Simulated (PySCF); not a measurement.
# C₆H₆F₄: a tour of settings, part 2 of 2

PySCF 2.14.0. Atoms count from 0. Earlier steps stand in the parts before.

### 6 Indirect couplings: HSE06/STO-3G

The job: settings as JSON, then the geometry in Å.

```
{"job": {"kind": "j", "xc": "HSE06", "basis": "STO-3G", "scf": {"aux": "cc-pvdz-ri", "max_cycle": 89}}, "charge": 0, "multiplicity": 1}
C     -1.762843     1.659275     0.282888
C     -1.129973     0.502674     0.083887
C     -1.852461    -0.787381    -0.152909
C      0.328217     0.459532     0.091355
F      0.926628     1.637399     0.319181
C      1.093659    -0.619586    -0.103673
C      2.587179    -0.557511    -0.086539
F      3.120610    -1.770294    -0.304841
F      3.093367     0.251552    -1.032431
F      3.087500    -0.130715     1.084898
H     -2.837047     1.715386     0.283793
H     -1.229967     2.579542     0.449148
H     -1.594636    -1.515949     0.613341
H     -2.925311    -0.621703    -0.127142
H     -1.587410    -1.201916    -1.123810
H      0.674890    -1.591362    -0.288556
```

Method: HSE06/STO-3G indirect spin-spin coupling, non-relativistic, gas phase.

The log of the run:

```text
final grid: 145896 points
cycle   1  E = -622.2150974497  dE =  1.778e+00  |g| = 8.078e-01  |ddm| = 5.366e+00
cycle   2  E = -622.1813155018  dE =  3.378e-02  |g| = 9.386e-01  |ddm| = 2.159e+00
cycle   3  E = -622.4224408563  dE = -2.411e-01  |g| = 1.575e-01  |ddm| = 1.194e+00
cycle   4  E = -622.4297938423  dE = -7.353e-03  |g| = 5.959e-02  |ddm| = 2.956e-01
cycle   5  E = -622.4309015237  dE = -1.108e-03  |g| = 1.738e-02  |ddm| = 9.713e-02
cycle   6  E = -622.4309948356  dE = -9.331e-05  |g| = 2.679e-03  |ddm| = 2.406e-02
cycle   7  E = -622.4309963189  dE = -1.483e-06  |g| = 1.505e-03  |ddm| = 4.796e-03
cycle   8  E = -622.4309970403  dE = -7.213e-07  |g| = 1.828e-04  |ddm| = 2.135e-03
cycle   9  E = -622.4309970522  dE = -1.200e-08  |g| = 5.071e-05  |ddm| = 3.501e-04
cycle  10  E = -622.4309970532  dE = -9.618e-10  |g| = 8.659e-06  |ddm| = 8.007e-05
converged SCF energy = -622.4309970532

Indirect spin-spin couplings (Hz)
  i      j    bonds     total        FC       PSO       DSO        SD
  0 C    4 F    3     -7.220    -2.537     0.205     0.128    -5.015
  0 C    7 F    5     -0.401    -0.261    -0.117    -0.204     0.181
  0 C    8 F    5     -0.983    -0.403     0.126    -0.143    -0.562
  0 C    9 F    5     -0.989    -0.408     0.126    -0.146    -0.562
  0 C   10 H    1    132.097   131.831    -0.571     0.836         -
  0 C   11 H    1    131.843   131.508    -0.570     0.906         -
  0 C   12 H    3      7.603     8.037    -0.072    -0.361         -
  0 C   13 H    3      2.390     2.674    -0.344     0.060         -
  0 C   14 H    3      7.664     8.096    -0.074    -0.358         -
  0 C   15 H    4     -3.499    -3.321     0.102    -0.280         -
  1 C    4 F    2     10.923     8.606    -1.383     0.144     3.556
  1 C    7 F    4      0.281     0.415     0.091    -0.154    -0.071
  1 C    8 F    4      1.029     0.628     0.151    -0.121     0.371
  1 C    9 F    4      1.037     0.633     0.151    -0.123     0.376
  1 C   10 H    2     -9.251    -7.387    -1.533    -0.331         -
  1 C   11 H    2     -9.353    -7.484    -1.568    -0.301         -
  1 C   12 H    2     -9.442    -9.481     0.024     0.015         -
  1 C   13 H    2     -5.013    -4.806    -0.174    -0.033         -
  1 C   14 H    2     -9.499    -9.539     0.027     0.014         -
  1 C   15 H    3      4.214     4.123    -0.062     0.153         -
  2 C    4 F    3     -1.461    -1.854     0.257    -0.251     0.388
  2 C   10 H    3      3.766     3.877    -0.109    -0.001         -
  2 C   11 H    3      6.544     7.024    -0.006    -0.473         -
  2 C   12 H    1    106.101   105.373    -0.089     0.816         -
  2 C   13 H    1    105.271   104.588    -0.098     0.781         -
  2 C   14 H    1    106.182   105.455    -0.089     0.816         -
  2 C   15 H    4     -0.382    -0.710    -0.058     0.386         -
  3 C    4 F    1   -265.107  -226.788   -31.678     1.580    -8.221
  3 C    7 F    3      1.834    -0.484     1.774    -0.205     0.749
  3 C    8 F    3     -2.219    -1.696     0.093     0.125    -0.740
  3 C    9 F    3     -2.274    -1.710     0.088     0.123    -0.776
  3 C   10 H    3      8.797     9.111     0.055    -0.369         -
  3 C   11 H    3      5.962     5.943    -0.114     0.132         -
  3 C   12 H    3      2.640     2.519    -0.059     0.180         -
  3 C   13 H    3      5.364     5.565     0.099    -0.299         -
  3 C   14 H    3      2.641     2.526    -0.060     0.175         -
  3 C   15 H    2     -4.834    -3.528    -1.243    -0.062         -
  4 F    5 C    2     13.908    16.489   -17.889     0.105    15.204
  4 F    6 C    3     -3.360    -3.668     0.130     0.364    -0.185
  4 F    7 F    4      2.830    -0.631     2.680    -1.004     1.785
  4 F    8 F    4     -5.263    -0.759    -1.103     0.793    -4.195
  4 F    9 F    4     -5.411    -0.771    -1.212     0.808    -4.236
  4 F   10 H    4      2.144     2.774     0.531    -1.224     0.064
  4 F   11 H    4      1.499     0.439    -1.625     1.586     1.098
  4 F   12 H    4      1.100     1.113     0.931    -0.856    -0.088
  4 F   13 H    4      0.310     0.652     0.743    -1.156     0.071
  4 F   14 H    4      1.092     1.126     0.920    -0.868    -0.087
  4 F   15 H    3    -10.449    -3.902    -3.408    -1.768    -1.371
  5 C    7 F    2     14.825    12.479     1.664     0.236     0.445
  5 C    8 F    2     11.513     9.028     0.781     0.220     1.484
  5 C    9 F    2     11.540     9.038     0.769     0.219     1.514
  5 C   10 H    4     -3.191    -3.022     0.129    -0.298         -
  5 C   11 H    4     -3.585    -3.414     0.091    -0.262         -
  5 C   12 H    4     -1.825    -2.013    -0.109     0.297         -
  5 C   13 H    4     -0.407    -0.183     0.017    -0.241         -
  5 C   14 H    4     -1.852    -2.039    -0.109     0.295         -
  5 C   15 H    1    135.401   134.531    -0.561     1.431         -
  6 C    7 F    1   -236.550  -213.314   -26.482     1.895     1.350
  6 C    8 F    1   -241.419  -218.225   -26.208     1.932     1.081
  6 C    9 F    1   -241.642  -218.425   -26.227     1.933     1.077
  6 C   10 H    5      0.991     1.123     0.052    -0.184         -
  6 C   11 H    5      0.734     0.809     0.033    -0.108         -
  6 C   12 H    5      0.542     0.445     0.050     0.046         -
  6 C   14 H    5      0.547     0.451     0.050     0.046         -
  6 C   15 H    2     -1.982    -2.251    -0.025     0.294         -
  7 F    8 F    2     92.572   -23.862    62.543     0.563    53.327
  7 F    9 F    2     92.435   -23.916    62.527     0.562    53.263
  7 F   10 H    6     -0.199     0.198     0.380    -0.758    -0.019
  7 F   11 H    6     -0.173     0.145     0.503    -0.794    -0.027
  7 F   12 H    6      0.379     0.084     0.316     0.004    -0.025
  7 F   13 H    6     -0.280     0.012     0.377    -0.660    -0.008
  7 F   14 H    6      0.380     0.086     0.316     0.004    -0.025
  7 F   15 H    3     -2.388    -3.629     0.612     1.005    -0.376
  8 F    9 F    2    102.351   -26.244    72.093     0.656    55.847
  8 F   11 H    6      0.301     0.210     0.157    -0.364     0.298
  8 F   12 H    6      0.150     0.114     0.644    -0.596    -0.012
  8 F   13 H    6     -0.329     0.021     0.408    -0.755    -0.003
  8 F   14 H    6      0.346     0.135     0.375    -0.135    -0.030
  8 F   15 H    3     -0.327    -0.596     1.933    -1.092    -0.571
  9 F   11 H    6      0.294     0.212     0.163    -0.376     0.295
  9 F   12 H    6      0.345     0.134     0.378    -0.139    -0.028
  9 F   13 H    6     -0.330     0.021     0.408    -0.756    -0.003
  9 F   14 H    6      0.151     0.117     0.643    -0.598    -0.011
  9 F   15 H    3     -0.342    -0.586     1.929    -1.111    -0.574
 10 H   11 H    2     -6.665    -4.234     0.653    -3.084         -
 10 H   12 H    4     -4.366    -3.424     0.160    -1.101         -
 10 H   13 H    4      0.637    -0.577    -0.446     1.660         -
 10 H   14 H    4     -4.401    -3.469     0.157    -1.089         -
 10 H   15 H    5      1.042     1.840     0.190    -0.988         -
 11 H   12 H    4     -4.303    -2.918     0.251    -1.636         -
 11 H   13 H    4     -2.127    -0.714     0.169    -1.582         -
 11 H   14 H    4     -4.359    -2.978     0.250    -1.630         -
 11 H   15 H    5      0.631     1.665     0.210    -1.244         -
 12 H   13 H    2    -14.816   -13.000     0.551    -2.367         -
 12 H   14 H    2    -17.047   -15.371     0.550    -2.226         -
 12 H   15 H    5      2.618     0.791    -0.430     2.256         -
 13 H   14 H    2    -14.826   -13.008     0.551    -2.369         -
 13 H   15 H    5     -0.685    -0.067     0.205    -0.823         -
 14 H   15 H    5      2.639     0.808    -0.431     2.262         -
```

Wall time 22 s (1 thread of Arm Neoverse N1, shared host); peak memory 0.58 GiB.

The run ended normally, but its values are not to be used for the molecule: the fitting basis cc-pvdz-ri is not made for Coulomb and exchange fitting here; the basis STO-3G is minimal. Its HOMO lies at -4.40 eV, against -7.61 eV in step 2 (PBE0/pcSseg-1), a different level, so the two don't compare directly.

### 7 Run by run: NMR shifts

Shifts (ppm) of some atoms, chosen among heavy atoms and hydrogens apart, means over like atoms, with basis size and wall time:

```tsv
run	C3	C1	C0	C5	H11	H15	F7	functions	time
PBE0/pcSseg-1	174.9	141.7	129.3	105.8	6.29	5.27	-70.9	200	55 s
B97-2/3-21G	150.0	119.8	111.7	94.3	6.51	5.10	-96.2	102	44 s
```

### 8 Summary of results

This closing draws on all 2 parts.

| quantity | value |
| --- | --- |
| 13C shifts against TMS (PBE0/pcSseg-1) | 174.9, 141.7, 132.4, 129.3, 105.8, 20.5 ppm |
| 1H shifts against TMS (PBE0/pcSseg-1, means over atoms taken as alike) | 6.29, 5.83, 5.27, 1.96 ppm |
| 19F shifts against CFCl3 (PBE0/pcSseg-1, means over atoms taken as alike) | -70.9, -104.9 ppm |
| range of the shift of F7 | -96.2 to -70.9 ppm |
| property runs in this session | 5, of which 1 failed and 2 gave unsound results |

**Reading.** Single values in the summary come from the first run of each kind that ended normally (PBE0/pcSseg-1), which need not be the best level. At PBE0/pcSseg-1: The largest span, 253 ppm, is at F4, where the paramagnetic term is -200 ppm. Across the 2 runs the shift of F7 (with its like atoms) moves most, between -96.2 (B97-2/3-21G) and -70.9 ppm (PBE0/pcSseg-1).
